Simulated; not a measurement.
# AlClF2H2O: two geometries relaxed, part 2 of 2

Are the two ends of the reaction (ligand exchange) separate minima, and which lies lower? Each is relaxed from a guess. Meant to form: Al1–O5, H7–Cl2; to break: Al1–Cl2, H7–O5. The start is a guess near the saddle point, from which both ends are pulled out.

RKS B3LYP-D4/def2-SVP. Earlier steps stand in the parts before.

**4. Pulling towards end B**

Springs on the bonds that form and break draw the guess towards this end; the thresholds are loose.

input.yaml reads:

```yaml
crystal:
  periodic: [false, false, false]
  atoms:
    - { symbol: Al, position_ang: [0.0, 0.0, 0.0] }
    - { symbol: Cl, position_ang: [0.0, 0.0, 2.58] }
    - { symbol: F, position_ang: [1.4635, 0.0, -0.845] }
    - { symbol: F, position_ang: [-1.4635, 0.0, -0.845] }
    - { symbol: O, position_ang: [0.0869, -1.972, 0.6559] }
    - { symbol: H, position_ang: [-0.4595, -2.5566, 0.0397] }
    - { symbol: H, position_ang: [0.0622, -1.4098, 1.8287] }
basis:
  gaussian: { orbitals: def2-SVP }
hamiltonian:
  xc: b3lyp
  dispersion: d4
relax:
  f_tol: 0.15
  max_steps: 25
  restrain:
    - { distance: [0, 4], at: 1.78, k: 30.0 }
    - { distance: [6, 1], at: 1.37, k: 30.0 }
    - { distance: [0, 1], at: 3.43, k: 30.0 }
    - { distance: [6, 4], at: 2.21, k: 30.0 }
```

Command:

```bash
dft run input.yaml --threads 2 --pin off --max-ram 3072MiB --backend cpu --events-out ev --progress --plain --runs-dir out
```

The log of the run:

```text
Warning: RAYON_NUM_THREADS=2 ignored (pool sized by the plan → 2); use --threads N
The last accepted step is kept in <dir> (removed where the run ends without a failure and the disk answers)
Engine: dft, aarch64-unknown-linux-gnu
Functional definition: B3LYP
  parameter a0 = 0.2
  parameter ax = 0.72
  parameter ac = 0.81
  exchange = (1 - a0 - ax)*slater_x + ax*b88_x + a0*exact_x
  correlation = (1 - ac)*vwn_rpa_c + ac*lyp_c
861 factors; integrals over basis functions are off by at most 4.3e-4 eV
mean field evaluation 1: about -26618.9278 eV, gradient 6.8e1 eV
mean field evaluation 2: about -26596.0307 eV, gradient 1.3e2 eV
mean field evaluation 4: about -26626.6352 eV, gradient 7.1e0 eV
mean field evaluation 8: about -26626.7407 eV, gradient 4.0e-1 eV
mean field evaluation 16: about -26626.7410 eV, gradient 1.2e-5 eV
mean field -26626.74101560 eV, -978.5146840700 hartree, gradient 1.2e-5 eV, S^2 0.000000; 0 other end points of the search recorded, 0 dependent functions left out
the calculation of the forces begins
reference -26626.74125472 eV, -978.5146928576 hartree; 29, 29 occupied and 59, 59 virtual orbitals, 861 factors
relax step   1: F+E_penalty+E_count = -26626.95364341 eV  Δ(F+E_penalty+E_count) = +0.000e0 eV  max|allowed force component| = 3.799e0 eV/Å  E_restraint = 25.37145125 eV  max|allowed force component, restraints' pulls added| = 2.804e1 eV/Å  Δτ_max = 0.0000 Å  (28 SCF iters, accepted)
  distance Al 0 - O 4 = 2.0800 Å
  distance H 6 - Cl 1 = 1.5987 Å
  distance Al 0 - Cl 1 = 2.5800 Å
  distance H 6 - O 4 = 1.3008 Å
these checks for a lower state are left out or cut short: starts, cluster_reference, orbital_swaps, neighbouring_geometries, increment
861 factors; integrals over basis functions are off by at most 4.8e-4 eV
mean field -26626.67217655 eV, -978.5121542818 hartree, gradient 7.7e-6 eV, S^2 0.000000; 0 other end points of the search recorded, 0 dependent functions left out
the calculation of the forces begins
reference -26626.67241805 eV, -978.5121631566 hartree; 29, 29 occupied and 59, 59 virtual orbitals, 861 factors
relax step   2: F+E_penalty+E_count = -26626.88215475 eV  Δ(F+E_penalty+E_count) = +7.149e-2 eV  max|allowed force component| = 4.148e0 eV/Å  E_restraint = 9.87052382 eV  max|allowed force component, restraints' pulls added| = 1.847e1 eV/Å  Δτ_max = 0.1960 Å  (34 SCF iters, accepted)
  distance Al 0 - O 4 = 1.9448 Å
  distance H 6 - Cl 1 = 1.4994 Å
  distance Al 0 - Cl 1 = 2.9200 Å
  distance H 6 - O 4 = 1.6150 Å
these checks for a lower state are left out or cut short: starts, cluster_reference, orbital_swaps, neighbouring_geometries, increment
861 factors; integrals over basis functions are off by at most 8.2e-4 eV
mean field evaluation 32: about -26626.9954 eV, gradient 8.8e-6 eV
mean field -26626.99540896 eV, -978.5240328537 hartree, gradient 8.7e-6 eV, S^2 0.000000; 0 other end points of the search recorded, 0 dependent functions left out
the calculation of the forces begins
reference -26626.99565254 eV, -978.5240418048 hartree; 29, 29 occupied and 59, 59 virtual orbitals, 861 factors
relax step   3: F+E_penalty+E_count = -26627.20920442 eV  Δ(F+E_penalty+E_count) = -3.270e-1 eV  max|allowed force component| = 3.756e0 eV/Å  E_restraint = 2.19215683 eV  max|allowed force component, restraints' pulls added| = 8.255e0 eV/Å  Δτ_max = 0.1947 Å  (35 SCF iters, accepted)
  distance Al 0 - O 4 = 1.8212 Å
  distance H 6 - Cl 1 = 1.3837 Å
  distance Al 0 - Cl 1 = 3.1659 Å
  distance H 6 - O 4 = 1.9370 Å
these checks for a lower state are left out or cut short: starts, cluster_reference, orbital_swaps, neighbouring_geometries, increment
861 factors; integrals over basis functions are off by at most 1.0e-3 eV
mean field -26627.39011338 eV, -978.5385379735 hartree, gradient 9.1e-6 eV, S^2 0.000000; 0 other end points of the search recorded, 0 dependent functions left out
the calculation of the forces begins
reference -26627.39036243 eV, -978.5385471258 hartree; 29, 29 occupied and 59, 59 virtual orbitals, 861 factors
relax step   4: F+E_penalty+E_count = -26627.59881868 eV  Δ(F+E_penalty+E_count) = -3.896e-1 eV  max|allowed force component| = 1.574e0 eV/Å  E_restraint = 0.09623942 eV  max|allowed force component, restraints' pulls added| = 1.394e0 eV/Å  Δτ_max = 0.1945 Å  (29 SCF iters, accepted)
  distance Al 0 - O 4 = 1.7332 Å
  distance H 6 - Cl 1 = 1.3283 Å
  distance Al 0 - Cl 1 = 3.3933 Å
  distance H 6 - O 4 = 2.1761 Å
these checks for a lower state are left out or cut short: starts, cluster_reference, orbital_swaps, neighbouring_geometries, increment
861 factors; integrals over basis functions are off by at most 9.9e-4 eV
mean field -26627.40148495 eV, -978.5389558711 hartree, gradient 9.5e-6 eV, S^2 0.000000; 0 other end points of the search recorded, 0 dependent functions left out
the calculation of the forces begins
reference -26627.40173301 eV, -978.5389649869 hartree; 29, 29 occupied and 59, 59 virtual orbitals, 861 factors
relax step   5: F+E_penalty+E_count = -26627.61159752 eV  Δ(F+E_penalty+E_count) = -1.278e-2 eV  max|allowed force component| = 1.544e0 eV/Å  E_restraint = 0.01014708 eV  max|allowed force component, restraints' pulls added| = 1.509e0 eV/Å  Δτ_max = 0.1949 Å  (33 SCF iters, accepted)
  distance Al 0 - O 4 = 1.7639 Å
  distance H 6 - Cl 1 = 1.3508 Å
  distance Al 0 - Cl 1 = 3.4365 Å
  distance H 6 - O 4 = 2.2076 Å
these checks for a lower state are left out or cut short: starts, cluster_reference, orbital_swaps, neighbouring_geometries, increment
861 factors; integrals over basis functions are off by at most 9.9e-4 eV
mean field -26627.52697136 eV, -978.5435674113 hartree, gradient 3.8e-6 eV, S^2 0.000000; 0 other end points of the search recorded, 0 dependent functions left out
the calculation of the forces begins
reference -26627.52722102 eV, -978.5435765864 hartree; 29, 29 occupied and 59, 59 virtual orbitals, 861 factors
relax step   6: F+E_penalty+E_count = -26627.73637131 eV  Δ(F+E_penalty+E_count) = -1.248e-1 eV  max|allowed force component| = 1.112e0 eV/Å  E_restraint = 0.02003504 eV  max|allowed force component, restraints' pulls added| = 6.747e-1 eV/Å  Δτ_max = 0.2000 Å  (29 SCF iters, accepted)
  distance Al 0 - O 4 = 1.7538 Å
  distance H 6 - Cl 1 = 1.3448 Å
  distance Al 0 - Cl 1 = 3.4273 Å
  distance H 6 - O 4 = 2.2115 Å
these checks for a lower state are left out or cut short: starts, cluster_reference, orbital_swaps, neighbouring_geometries, increment
861 factors; integrals over basis functions are off by at most 9.9e-4 eV
mean field -26627.57522561 eV, -978.5453407224 hartree, gradient 1.3e-5 eV, S^2 0.000000; 0 other end points of the search recorded, 0 dependent functions left out
the calculation of the forces begins
reference -26627.57547455 eV, -978.5453498709 hartree; 29, 29 occupied and 59, 59 virtual orbitals, 861 factors
relax step   7: F+E_penalty+E_count = -26627.78380949 eV  Δ(F+E_penalty+E_count) = -4.744e-2 eV  max|allowed force component| = 9.692e-1 eV/Å  E_restraint = 0.03105639 eV  max|allowed force component, restraints' pulls added| = 2.486e-1 eV/Å  Δτ_max = 0.1098 Å  (29 SCF iters, accepted)
  distance Al 0 - O 4 = 1.7471 Å
  distance H 6 - Cl 1 = 1.3402 Å
  distance Al 0 - Cl 1 = 3.4216 Å
  distance H 6 - O 4 = 2.2047 Å
these checks for a lower state are left out or cut short: starts, cluster_reference, orbital_swaps, neighbouring_geometries, increment
861 factors; integrals over basis functions are off by at most 9.3e-4 eV
mean field evaluation 64: about -26627.5611 eV, gradient 6.0e-2 eV
mean field -26627.57642628 eV, -978.5453848462 hartree, gradient 2.0e-5 eV, S^2 0.000000; 0 other end points of the search recorded, 0 dependent functions left out
the calculation of the forces begins
reference -26627.57667531 eV, -978.5453939978 hartree; 29, 29 occupied and 59, 59 virtual orbitals, 861 factors
relax step   8: F+E_penalty+E_count = -26627.78482298 eV  Δ(F+E_penalty+E_count) = -1.013e-3 eV  max|allowed force component| = 1.031e0 eV/Å  E_restraint = 0.02941236 eV  max|allowed force component, restraints' pulls added| = 3.377e-1 eV/Å  Δτ_max = 0.0864 Å  (29 SCF iters, accepted)
  distance Al 0 - O 4 = 1.7446 Å
  distance H 6 - Cl 1 = 1.3444 Å
  distance Al 0 - Cl 1 = 3.4229 Å
  distance H 6 - O 4 = 2.2089 Å
these checks for a lower state are left out or cut short: starts, cluster_reference, orbital_swaps, neighbouring_geometries, increment
861 factors; integrals over basis functions are off by at most 9.4e-4 eV
mean field -26627.57773871 eV, -978.5454330771 hartree, gradient 1.1e-5 eV, S^2 0.000000; 0 other end points of the search recorded, 0 dependent functions left out
the calculation of the forces begins
reference -26627.57798753 eV, -978.5454422210 hartree; 29, 29 occupied and 59, 59 virtual orbitals, 861 factors
relax step   9: F+E_penalty+E_count = -26627.78606925 eV  Δ(F+E_penalty+E_count) = -1.246e-3 eV  max|allowed force component| = 1.011e0 eV/Å  E_restraint = 0.02934383 eV  max|allowed force component, restraints' pulls added| = 1.942e-1 eV/Å  Δτ_max = 0.0271 Å  (29 SCF iters, accepted)
  distance Al 0 - O 4 = 1.7472 Å
  distance H 6 - Cl 1 = 1.3414 Å
  distance Al 0 - Cl 1 = 3.4227 Å
  distance H 6 - O 4 = 2.2073 Å
these checks for a lower state are left out or cut short: starts, cluster_reference, orbital_swaps, neighbouring_geometries, increment
861 factors; integrals over basis functions are off by at most 9.6e-4 eV
mean field -26627.58420301 eV, -978.5456706359 hartree, gradient 1.1e-5 eV, S^2 0.000000; 0 other end points of the search recorded, 0 dependent functions left out
the calculation of the forces begins
reference -26627.58445150 eV, -978.5456797677 hartree; 29, 29 occupied and 59, 59 virtual orbitals, 861 factors
relax step  10: F+E_penalty+E_count = -26627.79285090 eV  Δ(F+E_penalty+E_count) = -6.782e-3 eV  max|allowed force component| = 9.979e-1 eV/Å  E_restraint = 0.03463063 eV  max|allowed force component, restraints' pulls added| = 4.347e-2 eV/Å  Δτ_max = 0.0299 Å  (29 SCF iters, accepted)
  distance Al 0 - O 4 = 1.7457 Å
  distance H 6 - Cl 1 = 1.3375 Å
  distance Al 0 - Cl 1 = 3.4222 Å
  distance H 6 - O 4 = 2.2056 Å
861 factors; integrals over basis functions are off by at most 9.6e-4 eV
mean field evaluation 96: about -26627.5842 eV, gradient 7.2e-4 eV
mean field -26627.58420301 eV, -978.5456706359 hartree, gradient 1.1e-5 eV, S^2 0.000000; 1 other end points of the search recorded, 0 dependent functions left out
the calculation of the forces begins
reference -26627.58445150 eV, -978.5456797677 hartree; 29, 29 occupied and 59, 59 virtual orbitals, 861 factors
Total energy: -26627.79309939 eV, -978.5533474362 hartree
Atom 0 at     0.023258    -0.456535    -0.490654 Å, force     0.085673    -0.901326     0.659739 eV/Å
Atom 1 at     0.007628    -0.088417     2.911673 Å, force     0.158051    -0.892393    -0.688388 eV/Å
Atom 2 at     1.428235     0.371460    -0.732420 Å, force    -0.021147    -0.019323     0.009077 eV/Å
Atom 3 at    -1.406909     0.136641    -1.063527 Å, force    -0.027645     0.014510    -0.003929 eV/Å
Atom 4 at     0.096741    -2.037309     0.246464 Å, force    -0.017334     0.997860    -0.283481 eV/Å
Atom 5 at    -0.684371    -2.602689     0.235636 Å, force    -0.013122    -0.012454    -0.006576 eV/Å
Atom 6 at     0.225017    -1.261550     2.307127 Å, force    -0.164475     0.813127     0.313558 eV/Å
Dipole moment:    -0.231175    -0.495570    -0.003251 e Å
```

It took 26 s on 2 threads of Arm Neoverse V1, shared host; peak memory 0.18 GiB.

Step by step:

| step | energy from step 1 (eV) | largest force component (eV/Å) |
| --- | --- | --- |
| 1 | 0.0000 | 3.7994 |
| 2 | 0.0715 | 4.1484 |
| 3 | -0.2556 | 3.7559 |
| 4 | -0.6452 | 1.5742 |
| 5 | -0.6580 | 1.5438 |
| 6 | -0.7827 | 1.1121 |
| 7 | -0.8302 | 0.9692 |
| 8 | -0.8312 | 1.0311 |
| 9 | -0.8324 | 1.0108 |
| 10 | -0.8392 | 0.9979 |

Step 1 is the start. Energies and forces in the table leave out the springs, which the log lists apart; the run stops on the force with the springs' pull added.

After: Bond lengths: Al1–F3 1.649 Å, Al1–F4 1.651 Å, Al1–O5 1.746 Å, O5–H6 0.964 Å, Cl2–H7 1.338 Å. Angles: F3–Al1–F4 120.5°, F3–Al1–O5 118.7°, F4–Al1–O5 120.6°, Al1–O5–H6 119.5°.

Pairs that crossed the distance rule for bonds on the way: came closer Cl2–H7; moved apart Al1–Cl2.

**5. End point B**

It starts where the restrained run ended.

input.yaml reads:

```yaml
crystal:
  periodic: [false, false, false]
  atoms:
    - { symbol: Al, position_ang: [0.023258, -0.456535, -0.490654] }
    - { symbol: Cl, position_ang: [0.007628, -0.088417, 2.911673] }
    - { symbol: F, position_ang: [1.428235, 0.37146, -0.73242] }
    - { symbol: F, position_ang: [-1.406909, 0.136641, -1.063527] }
    - { symbol: O, position_ang: [0.096741, -2.037309, 0.246464] }
    - { symbol: H, position_ang: [-0.684371, -2.602689, 0.235636] }
    - { symbol: H, position_ang: [0.225017, -1.26155, 2.307127] }
basis:
  gaussian: { orbitals: def2-SVP }
hamiltonian:
  xc: b3lyp
  dispersion: d4
relax:
  f_tol: 0.03
  max_steps: 50
```

Command:

```bash
dft run input.yaml --threads 2 --pin off --max-ram 3072MiB --backend cpu --events-out ev --progress --plain --runs-dir out
```

The log of the run, cut to the lines that bear on the results:

```text
Warning: RAYON_NUM_THREADS=2 ignored (pool sized by the plan → 2); use --threads N
[...]
[... 1 set-up line as earlier in the session ...]
[...]
858 factors; integrals over basis functions are off by at most 5.1e-4 eV
[...]
mean field -26627.58420284 eV, -978.5456706295 hartree, gradient 2.8e-5 eV, S^2 0.000000; 0 other end points of the search recorded, 0 dependent functions left out
[...]
reference -26627.58444984 eV, -978.5456797066 hartree; 29, 29 occupied and 59, 59 virtual orbitals, 858 factors
relax step   1: F+E_penalty+E_count = -26627.79285074 eV  Δ(F+E_penalty+E_count) = +0.000e0 eV  max|allowed force component| = 9.979e-1 eV/Å  Δτ_max = 0.0000 Å  (26 SCF iters, accepted)
[...]
relax step   4: F+E_penalty+E_count = -26628.06040546 eV  Δ(F+E_penalty+E_count) = -6.823e-2 eV  max|allowed force component| = 5.048e-1 eV/Å  Δτ_max = 0.1951 Å  (29 SCF iters, accepted)
[...]
relax step   7: F+E_penalty+E_count = -26628.13999726 eV  Δ(F+E_penalty+E_count) = -3.446e-2 eV  max|allowed force component| = 9.090e-1 eV/Å  Δτ_max = 0.1963 Å  (34 SCF iters, accepted)
[...]
relax step  10: F+E_penalty+E_count = -26628.77041241 eV  Δ(F+E_penalty+E_count) = -3.263e-1 eV  max|allowed force component| = 1.370e0 eV/Å  Δτ_max = 0.1501 Å  (28 SCF iters, accepted)
[...]
relax step  12: F+E_penalty+E_count = -26629.13423324 eV  Δ(F+E_penalty+E_count) = -9.378e-2 eV  max|allowed force component| = 1.068e0 eV/Å  Δτ_max = 0.1940 Å  (27 SCF iters, accepted)
[...]
relax step  13: F+E_penalty+E_count = -26629.16153289 eV  Δ(F+E_penalty+E_count) = -2.730e-2 eV  max|allowed force component| = 7.723e-1 eV/Å  Δτ_max = 0.2000 Å  (27 SCF iters, accepted)
[...]
```

**6. More of the same log: end point B relaxed**

The log, continued, cut to the lines that bear on the results:

```text
861 factors; integrals over basis functions are off by at most 1.2e-3 eV
mean field -26628.97544573 eV, -978.5967978627 hartree, gradient 1.0e-5 eV, S^2 0.000000; 0 other end points of the search recorded, 0 dependent functions left out
[...]
reference -26628.97567908 eV, -978.5968064381 hartree; 29, 29 occupied and 59, 59 virtual orbitals, 861 factors
relax step  14: F+E_penalty+E_count = -26629.19612560 eV  Δ(F+E_penalty+E_count) = -3.459e-2 eV  max|allowed force component| = 3.966e-1 eV/Å  Δτ_max = 0.1337 Å  (28 SCF iters, accepted)
[...]
relax step  20: F+E_penalty+E_count = -26629.22958587 eV  Δ(F+E_penalty+E_count) = -5.069e-3 eV  max|allowed force component| = 7.729e-2 eV/Å  Δτ_max = 0.0590 Å  (27 SCF iters, accepted)
[...]
reference -26629.00987898 eV, -978.5980632613 hartree; 29, 29 occupied and 59, 59 virtual orbitals, 861 factors
Total energy: -26629.23072781 eV, -978.6061793062 hartree
Atom 0 at     0.093615    -0.071093     0.209887 Å, force     0.015710    -0.007605     0.005042 eV/Å
Atom 1 at     0.037234     0.604187     2.216383 Å, force    -0.017781    -0.001357    -0.003747 eV/Å
Atom 2 at     1.496397     0.194758    -0.639411 Å, force     0.001276    -0.001698    -0.011861 eV/Å
Atom 3 at    -1.333956    -0.083295    -0.659455 Å, force     0.004580    -0.000797     0.014077 eV/Å
Atom 4 at     0.068880    -1.991614     0.586332 Å, force    -0.005850     0.007134     0.010392 eV/Å
Atom 5 at    -0.689711    -2.424366     0.158614 Å, force    -0.001208     0.004011     0.003968 eV/Å
Atom 6 at     0.017141    -2.166976     1.541951 Å, force     0.003275     0.000312    -0.017870 eV/Å
Dipole moment:    -0.270864    -1.031848     0.311403 e Å
```

It took 53 s on 2 threads of Arm Neoverse V1, shared host; peak memory 0.18 GiB.

Step by step:

| step | energy from step 1 (eV) | largest force component (eV/Å) |
| --- | --- | --- |
| 1 | 0.0000 | 0.9979 |
| 2 | -0.1114 | 0.4160 |
| 3 | -0.1993 | 0.2720 |
| 4 | -0.2676 | 0.5048 |
| 5 | -0.2872 | 0.3379 |
| 6 | -0.3127 | 0.3549 |
| 7 | -0.3471 | 0.9090 |
| 8 | -0.3898 | 1.6342 |
| 9 | -0.6513 | 3.2129 |
| 10 | -0.9776 | 1.3700 |
| 11 | -1.2476 | 0.6940 |
| 12 | -1.3414 | 1.0678 |
| 13 | -1.3687 | 0.7723 |
| 14 | -1.4033 | 0.3966 |
| 15 | -1.4147 | 0.2289 |
| 16 | -1.4155 | 0.2394 |
| 17x | -1.4061 | 1.1387 |
| 18 | -1.4270 | 0.1550 |
| 19 | -1.4317 | 0.3798 |
| 20 | -1.4367 | 0.0773 |
| 21 | -1.4376 | 0.0179 |

Step 1 is the start. 1 step was tried and not accepted (marked x).

After: Bond lengths: Al1–Cl2 2.118 Å, Al1–F3 1.661 Å, Al1–F4 1.671 Å, Al1–O5 1.957 Å, O5–H6 0.972 Å, O5–H7 0.973 Å. Angles: Cl2–Al1–F3 117.1°, Cl2–Al1–F4 118.2°, Cl2–Al1–O5 97.5°, F3–Al1–F4 117.2°, F3–Al1–O5 105.4°, F4–Al1–O5 94.7°, Al1–O5–H6 111.2°, Al1–O5–H7 111.5°, H6–O5–H7 108.1°.

Pairs that crossed the distance rule for bonds on the way: came closer Al1–Cl2, O5–H7; moved apart Cl2–H7.

**7. Summary of results**

What follows sums up all 2 parts.

| quantity | value |
| --- | --- |
| end A | 11 moves, 1.025 eV lower |
| end B | 19 moves, 1.438 eV lower |
| largest difference between the ends | 0.02 Å |
| end B relative to end A | +0.000 eV |

**Reading.** Both starts fell into the same minimum (no atom differs by more than 0.02 Å), so from this start no second minimum was found and no band was run; another arrangement could still be one.
